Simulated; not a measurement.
# NiTe2: one candidate of a structure search

The task: take a trial cell of NiTe2 to zero force and stress.

Computed with an electronic-structure code (DFT PBE, scalar-relativistic, plane waves, PAW, unless a step's input says otherwise).

## (1) The system as given

The structure is tetragonal, space group P4/mmm (No. 123). Conventional cell: a = 4.796 Å, b = 4.796 Å, c = 3.160 Å, α = 90.00°, β = 90.00°, γ = 90.00°. Around Ni (site symmetry 4/mmm) lie 8 Te at 2.87 Å and 2 Ni at 3.16 Å. Around Te (site symmetry mmm) lie 4 Ni at 2.87 Å and 2 Te at 3.16 Å.

As a file:

```
CELL_PARAMETERS angstrom
4.79649 0.00000 0.00000
0.00000 4.79649 0.00000
0.00000 0.00000 3.15972
ATOMIC_POSITIONS crystal
Ni 0.00000 0.00000 0.00000
Te 0.00000 0.50000 0.50000
Te 0.50000 0.00000 0.50000
```

The cell is invented: species swapped into a database cell of Hg2Rh (P4/mmm, No. 123), with Te on the Hg sites and Ni on the Rh sites. Lengths come from tabulated atomic sizes and are only a guess.

## (2) The guess as it stands, on a coarse mesh

Contents of input.yaml:

```yaml
crystal:
  lattice:
    - [4.79648588, 0.0, 0.0]
    - [0.0, 4.79648588, 0.0]
    - [0.0, 0.0, 3.15971519]
  atoms:
    - { symbol: Ni, position: [0.0, 0.0, 0.0], spin: 2.0 }
    - { symbol: Te, position: [0.0, 0.5, 0.5] }
    - { symbol: Te, position: [0.5, 0.0, 0.5] }
basis:
  ecutwfc: 420
kpoints:
  mp_grid: { grid: [4, 4, 6] }
hamiltonian:
  xc: pbe
scf:
  occupations: { method: gaussian, width: 0.1 }
  lower_state_search: "off"
output:
  forces: true
  stress: true
  eigenvalues: true
  populations: true
magnetization:
  spin_polarized: true
```

The run is started by

```sh
> dft run input.yaml --threads 1 --pin off --max-ram 2048MiB --backend cpu --events-out ev --progress --plain --runs-dir out
```

Standard output, cut to the lines that bear on the results:

```text
Warning: RAYON_NUM_THREADS=1 ignored (pool sized by the plan → 1); use --threads N
[...]
Pseudopotentials: kind: paw
Pseudopotential: Ni, paw, valence charge 18, recommended cutoff 420 eV (normal), Ni.paw
Pseudopotential: Te, paw, valence charge 16, recommended cutoff 420 eV (normal), Te.paw
Functional definition: PBE
[...]
Crystal: 3 atoms, lattice volume = 72.693 Å³
Basis set: ecut = 420 eV, 1431 PW (Γ), exchange–correlation on 72×72×48 points (8 copies of the dense FFT grid, shifted against one another)
Bands: 32, of which v1, the nominal top of the filled ones, is band 25 counted from 1 (24 counted from 0)
Symmetry: 16 space group operations
Space group: P4/mmm (ITA 123), of the structure as read, at distance tolerance 4.2e-5 Å
Magnetic group: BNS 123.339 (UNI 999), of the structure as read, at distance tolerance 4.2e-5 Å
k-points: 24 of 96
[...]
Starting moments: Σ|m| = 2 μB on 1 of 3 sites
[...]
SCF iter   1: F=—  HF=-19800.917216 eV  |F-HF|=—  |Δ(HF+E_count)|=         —  Δρ=1.84e-1 (↑1.82e-2 ↓1.84e-1)  dr2=2.07e1  dr2_m=6.31e0  M=0.162 μB ∫|m|=0.261 μB  β_m=0.30  ethr=3.10e-3  ⟨swp⟩=6.6  Hψ=6236  notcnv=0
[...]
spin=Collinear: Kerker preconditioning applied to the charge; magnetization (m = ρ↑ − ρ↓) channel mixes plain (no charge-response kernel on spin).
[...]
spin-set hold released at iteration 2 (the charge has settled, or the pull on large starting moments outlasts its swing): the magnetisation degrees of freedom join the quasi-Newton model from the next iteration; the mixer history was flushed
[...]
SCF iter  16: F=-19798.907725 eV  HF=-19798.907725 eV  |F-HF|=1.82e-10  |Δ(HF+E_count)|=  1.56e-10  Δρ=4.02e-7 (↑4.02e-7 ↓3.22e-7)  dr2=3.07e-10  dr2_m=3.02e-12  M=0.000 μB ∫|m|=0.000 μB  ethr=2.20e-12  ⟨swp⟩=1.0  Hψ=3607  notcnv=0
WARN: the starting moments were not kept: the SCF closed with an absolute magnetisation of 2.2e-6 μB, where they sum to 2 μB in size (1 site). That is at most 0.1 of that sum. Measured as dr2_m measures the in/out step, that magnetisation stands 1.5e-12 eV from none, at or under the [...]
SCF converged after 16 iterations
Magnetization: 0.0000 μB (25.0000 up, 25.0000 down)
Absolute magnetization: 0.0000 μB (∫|ρ↑−ρ↓|, with the PAW one-centre terms)
Spin contamination: 0.0000 ħ² per cell (⟨S²⟩ above its minimum at these occupations)
Per-site moments (μB) at R_I (Å): [(9.839183922002755e-7, 1.1846378949846736), (-3.3933809017902346e-7, 1.1846378949846736), (-3.3933808996852227e-7, 1.1846378949846736)]
Free energy (F): -19798.907725 eV
[...]
E sigma→0 (E₀):  -19798.903060 eV
Entropy (-TS):   -0.009331 eV (-3.110 meV/atom)
Fermi energy:    11.476873 eV
[...]
--- Forces (eV/Å), atoms counted from 1 ---
  atom   1  Ni    -0.00000000     0.00000000     0.00000000
  atom   2  Te     0.00000000     0.00000000     0.00000000
  atom   3  Te    -0.00000000     0.00000000     0.00000000
[...]
--- Stress (GPa, compression-positive) ---
       -3.249133       0.000000       0.000000
        0.000000      -3.249133       0.000000
        0.000000       0.000000       1.399652
  P = ⅓ Tr σ = -1.6995 GPa (-16.995 kbar)
--- Band table (eV; the first three rows and the last of 48) ---
[...]
--- Löwdin populations: 3 sites ---
  site symbol       q [e]    m [muB]
     0     Ni     17.6445     0.0000
     1     Te     16.0236    -0.0000
     2     Te     16.0236    -0.0000
  spilling = 0.006168 (of n_electrons = 50.000000)
```

Wall time 10 s (1 thread of Intel Xeon Platinum 8259CL at 2.50GHz (Skylake/Cascade Lake), shared host); peak memory 0.45 GiB.

Site by site:

```tsv
atom	Löwdin electrons
Ni1	17.64
Te2	16.02
Te3	16.02
```

The Löwdin counts miss 0.31 of the 50 electrons, which the atomic orbitals do not span, so they are no charges.

Read-out: pressure -1.7 GPa, largest force 0.00 eV/Å, gap on this mesh none (metal). The relaxation goes to the converged mesh at once.

(Continued in part 2 of 2.)
